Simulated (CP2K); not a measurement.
# CH2ClNSi (SMILES N#C[SiH2]Cl) at revPBE-D3(BJ)/TZV2P-MOLOPT-PBE-GTH (core potential)

Aim: the energy change on altering one bond length of CH2ClNSi at revPBE-D3(BJ)/TZV2P-MOLOPT-PBE-GTH (core potential), from 2 runs. 

The results are computed with CP2K 2026.2.

1 further run of the same task is left out (it didn't finish). Runs told in other sessions of the task aren't counted.

### Step 1. The molecule

The species is CH2ClNSi (6 atoms), meant as a singlet with charge 0. As SMILES, `N#C[SiH2]Cl`. The shape is that of a PBE0-D4/def2-TZVP optimisation.

Bond lengths: N1–C2 1.152 Å, C2–Si3 1.845 Å, Si3–Cl4 2.034 Å, Si3–H5 1.475 Å, Si3–H6 1.475 Å. Angles: N1–C2–Si3 179.0°, C2–Si3–Cl4 108.3°, C2–Si3–H5 107.7°, C2–Si3–H6 107.7°, Cl4–Si3–H5 110.1°, Cl4–Si3–H6 110.1°, H5–Si3–H6 112.8°.

### Step 2. A single-point energy at revPBE-D3(BJ)/TZV2P-MOLOPT-PBE-GTH (core potential)

File molecule.xyz:

```xyz
6

N      0.718400    -2.181700     0.871400
C      0.411500    -1.147500     0.468400
Si    -0.052400     0.521300    -0.167200
Cl    -1.890800     0.388400    -1.028300
H      0.951900     0.912500    -1.173900
H     -0.096700     1.443000     0.983200
```

File molecule.inp:

```
&GLOBAL
   PROJECT_NAME molecule
   RUN_TYPE ENERGY
   PRINT_LEVEL MEDIUM
&END GLOBAL

&FORCE_EVAL
   METHOD QS
   &DFT
      BASIS_SET_FILE_NAME BASIS_MOLOPT_UZH
      POTENTIAL_FILE_NAME POTENTIAL_UZH
      CHARGE 0
      MULTIPLICITY 1
      &QS
         METHOD GPW
         EPS_DEFAULT 1.0E-10
      &END QS
      &MGRID
         CUTOFF 400
         REL_CUTOFF 50
         NGRIDS 4
      &END MGRID
      &POISSON
         PERIODIC NONE
         POISSON_SOLVER MULTIPOLE
      &END POISSON
      &SCF
         SCF_GUESS ATOMIC
         EPS_SCF 1.0E-06
         MAX_SCF 150
         ADDED_MOS 10
         &DIAGONALIZATION
            ALGORITHM STANDARD
         &END DIAGONALIZATION
         &MIXING
            METHOD BROYDEN_MIXING
            ALPHA 0.3
            NBUFFER 8
         &END MIXING
      &END SCF
      # exchange and correlation
      &XC
         &XC_FUNCTIONAL
            &PBE
               PARAMETRIZATION REVPBE
            &END PBE
         &END XC_FUNCTIONAL
         &VDW_POTENTIAL
            POTENTIAL_TYPE PAIR_POTENTIAL
            &PAIR_POTENTIAL
               TYPE DFTD3(BJ)
               PARAMETER_FILE_NAME dftd3.dat
               REFERENCE_FUNCTIONAL revPBE
               R_CUTOFF 15
            &END PAIR_POTENTIAL
         &END VDW_POTENTIAL
      &END XC
      # extra output
      &PRINT
         &MOMENTS
            PERIODIC F
            REFERENCE COM
            MAX_MOMENT 1
         &END MOMENTS
         &MO ON
            ENERGIES T
            OCCUPATION_NUMBERS T
            NDIGITS 6
            &EACH
               QS_SCF 0
            &END EACH
            ADD_LAST NUMERIC
         &END MO
         &HIRSHFELD OFF
         &END HIRSHFELD
      &END PRINT
   &END DFT
   &SUBSYS
      # vacuum box
      &CELL
         ABC [angstrom] 9.8 10.6 9.2
         PERIODIC NONE
      &END CELL
      &TOPOLOGY
         COORD_FILE_NAME molecule.xyz
         COORD_FILE_FORMAT XYZ
         &CENTER_COORDINATES
         &END CENTER_COORDINATES
      &END TOPOLOGY
      &KIND N
         BASIS_SET TZV2P-MOLOPT-PBE-GTH-q5
         POTENTIAL GTH-PBE-q5
      &END KIND
      &KIND C
         BASIS_SET TZV2P-MOLOPT-PBE-GTH-q4
         POTENTIAL GTH-PBE-q4
      &END KIND
      &KIND Si
         BASIS_SET TZV2P-MOLOPT-PBE-GTH-q4
         POTENTIAL GTH-PBE-q4
      &END KIND
      &KIND Cl
         BASIS_SET TZV2P-MOLOPT-PBE-GTH-q7
         POTENTIAL GTH-PBE-q7
      &END KIND
      &KIND H
         BASIS_SET TZV2P-MOLOPT-PBE-GTH-q1
         POTENTIAL GTH-PBE-q1
      &END KIND
   &END SUBSYS
&END FORCE_EVAL
```

Started as:

```sh
$ OMP_NUM_THREADS=1 cp2k.psmp -i molecule.inp -o molecule.out
```

The program printed (excerpt; [...] marks lines left out):

```text
CP2K| version string:                                       CP2K version 2026.2
[...]
 GLOBAL| Method name                                                        CP2K
[...]
 GLOBAL| Run type                                                         ENERGY
[...]
 DFT| Spin restricted Kohn-Sham (RKS) calculation                            RKS
 DFT| Multiplicity                                                             1
[...]
 DFT| Charge                                                                   0
[...]
 FUNCTIONAL| PBE:
[...]
 QS| Method:                                                                 GPW
[...]
 QS| Density cutoff [a.u.]:                                                200.0
[...]
 QS| Relative density cutoff [a.u.]:                                        25.0
[...]
                             - Atoms:                                          6
[...]
                             - Spherical basis functions:                    144
[...]
 Number of electrons:                                                         22
[...]
     1 NoMix/Diag. 0.30E+00    1.1     0.73847496       -35.3876426339 -3.54E+01
[...]
    21 Broy./Diag. 0.30E+00    1.3     0.00000060       -35.7992251345 -2.72E-06
  *** SCF run converged in    21 steps ***
[...]
  Overlap energy of the core charge distribution:               0.00000774450086
  Self energy of the core charge distribution:                -84.95190833198568
  Core Hamiltonian energy:                                     22.20730778252169
  Hartree energy:                                              36.01600034644827
  Exchange-correlation energy:                                 -9.05816533951658
  Dispersion energy:                                           -0.01246733645118
  Total energy:                                               -35.79922513448260
[...]
                     Mulliken Population Analysis
 #  Atom  Element  Kind  Atomic population                           Net charge
       1     N        1          5.504966                             -0.504966
       2     C        2          3.728806                              0.271194
       3     Si       3          3.387970                              0.612030
       4     Cl       4          7.250933                             -0.250933
       5     H        5          1.063982                             -0.063982
       6     H        5          1.063343                             -0.063343
 # Total charge                             22.000000                  0.000000
[...]
  Dipole moment [Debye]
    X= -0.6781823E-01 Y=  0.2915144E+01 Z= -0.7486787E+00  Total=      3.0105126
 ENERGY| Total FORCE_EVAL ( QS ) energy [hartree]            -35.799225134482604
[...]
```

Wall time 28 s (1 thread of Arm Neoverse V1, shared host); peak memory 1.4 GiB.

### Step 3. The distorted shape at the same level

File run.inp:

```
&GLOBAL
   PROJECT_NAME run
   RUN_TYPE ENERGY
   PRINT_LEVEL MEDIUM
&END GLOBAL

&FORCE_EVAL
   METHOD QS
   &DFT
      BASIS_SET_FILE_NAME BASIS_MOLOPT_UZH
      POTENTIAL_FILE_NAME POTENTIAL_UZH
      &QS
         METHOD GPW
         EPS_DEFAULT 1.0E-10
      &END QS
      &MGRID
         CUTOFF 400
         REL_CUTOFF 50
         NGRIDS 4
      &END MGRID
      &POISSON
         PERIODIC NONE
         POISSON_SOLVER MULTIPOLE
      &END POISSON
      &SCF
         SCF_GUESS ATOMIC
         EPS_SCF 1.0E-06
         MAX_SCF 150
         ADDED_MOS 3
         &DIAGONALIZATION
            ALGORITHM STANDARD
         &END DIAGONALIZATION
         &MIXING
            METHOD BROYDEN_MIXING
            ALPHA 0.3
            NBUFFER 8
         &END MIXING
      &END SCF
      &XC
         &XC_FUNCTIONAL
            &PBE
               PARAMETRIZATION REVPBE
            &END PBE
         &END XC_FUNCTIONAL
         &VDW_POTENTIAL
            POTENTIAL_TYPE PAIR_POTENTIAL
            &PAIR_POTENTIAL
               TYPE DFTD3(BJ)
               PARAMETER_FILE_NAME dftd3.dat
               REFERENCE_FUNCTIONAL revPBE
               R_CUTOFF 15
            &END PAIR_POTENTIAL
         &END VDW_POTENTIAL
      &END XC
      &PRINT
         &MOMENTS
            PERIODIC F
            REFERENCE COM
            MAX_MOMENT 1
         &END MOMENTS
         &MO ON
            ENERGIES T
            OCCUPATION_NUMBERS T
            NDIGITS 6
            &EACH
               QS_SCF 0
            &END EACH
            ADD_LAST NUMERIC
         &END MO
         &HIRSHFELD OFF
         &END HIRSHFELD
      &END PRINT
   &END DFT
   &SUBSYS
      &CELL
         ABC 9.8 10.8 9.3
         PERIODIC NONE
      &END CELL
      &COORD
         N      0.725046    -2.319972     0.698819
         C      0.418146    -1.285772     0.295819
         Si    -0.045754     0.383028    -0.339781
         Cl    -1.884154     0.250128    -1.200881
         H      0.958546     0.774228    -1.346481
         H     -0.096700     1.443000     0.983200
      &END COORD
      &TOPOLOGY
         &CENTER_COORDINATES
         &END CENTER_COORDINATES
      &END TOPOLOGY
      &KIND N
         BASIS_SET TZV2P-MOLOPT-PBE-GTH-q5
         POTENTIAL GTH-PBE-q5
      &END KIND
      &KIND C
         BASIS_SET TZV2P-MOLOPT-PBE-GTH-q4
         POTENTIAL GTH-PBE-q4
      &END KIND
      &KIND Si
         BASIS_SET TZV2P-MOLOPT-PBE-GTH-q4
         POTENTIAL GTH-PBE-q4
      &END KIND
      &KIND Cl
         BASIS_SET TZV2P-MOLOPT-PBE-GTH-q7
         POTENTIAL GTH-PBE-q7
      &END KIND
      &KIND H
         BASIS_SET TZV2P-MOLOPT-PBE-GTH-q1
         POTENTIAL GTH-PBE-q1
      &END KIND
   &END SUBSYS
&END FORCE_EVAL
```

Started as:

```sh
$ OMP_NUM_THREADS=1 cp2k.psmp run.inp > run.out
```

The program printed (excerpt; [...] marks lines left out):

```text
CP2K| version string:                                       CP2K version 2026.2
[...]
 GLOBAL| Method name                                                        CP2K
[...]
 GLOBAL| Run type                                                         ENERGY
[...]
 DFT| Spin restricted Kohn-Sham (RKS) calculation                            RKS
 DFT| Multiplicity                                                             1
[...]
 DFT| Charge                                                                   0
[...]
 FUNCTIONAL| PBE:
[...]
 QS| Method:                                                                 GPW
[...]
 QS| Density cutoff [a.u.]:                                                200.0
[...]
 QS| Relative density cutoff [a.u.]:                                        25.0
[...]
                             - Atoms:                                          6
[...]
                             - Spherical basis functions:                    144
[...]
 Number of electrons:                                                         22
[...]
     1 NoMix/Diag. 0.30E+00    1.2     0.73212230       -35.3740912012 -3.54E+01
[...]
    21 Broy./Diag. 0.30E+00    1.5     0.00000078       -35.7878354458 -2.36E-06
  *** SCF run converged in    21 steps ***
[...]
  Overlap energy of the core charge distribution:               0.00000773270959
  Self energy of the core charge distribution:                -84.95190833198568
  Core Hamiltonian energy:                                     22.09433255964252
  Hartree energy:                                              36.09632004721553
  Exchange-correlation energy:                                 -9.01414505169543
  Dispersion energy:                                           -0.01244240167056
  Total energy:                                               -35.78783544578402
[...]
  Dipole moment [Debye]
    X= -0.9525334E-01 Y=  0.2746456E+01 Z= -0.9249746E+00  Total=      2.8995986
 ENERGY| Total FORCE_EVAL ( QS ) energy [hartree]            -35.787835445784019
[...]
```

It took 31 s on 1 thread of Arm Neoverse V1, shared host; peak memory 1.4 GiB.

### Step 4. Outcome

Level: revPBE-D3(BJ)/TZV2P-MOLOPT-PBE-GTH (core potential).

| quantity | value |
| --- | --- |
| first shape: total energy | -35.79923 Eh |
| first shape: dipole moment | 3.01 D |
| first shape: HOMO energy | -8.24 eV |
| first shape: LUMO energy | -2.22 eV |
| first shape: HOMO–LUMO gap | 6.02 eV |
| first shape: dispersion energy | -32.73 kJ/mol |
| distorted shape: total energy | -35.78784 Eh |
| distorted shape: dipole moment | 2.90 D |
| distorted shape: HOMO energy | -8.14 eV |
| distorted shape: LUMO energy | -2.25 eV |
| distorted shape: HOMO–LUMO gap | 5.89 eV |
| distorted shape: dispersion energy | -32.67 kJ/mol |
| energy change with the Si3–H6 bond stretched from 1.475 to 1.696 Å | 0.310 eV |

What this shows: With the Si3–H6 bond stretched from 1.475 to 1.696 Å the energy rises by 0.31 eV (29.9 kJ/mol). The first shape isn't relaxed at this level, so the change isn't measured from a minimum.
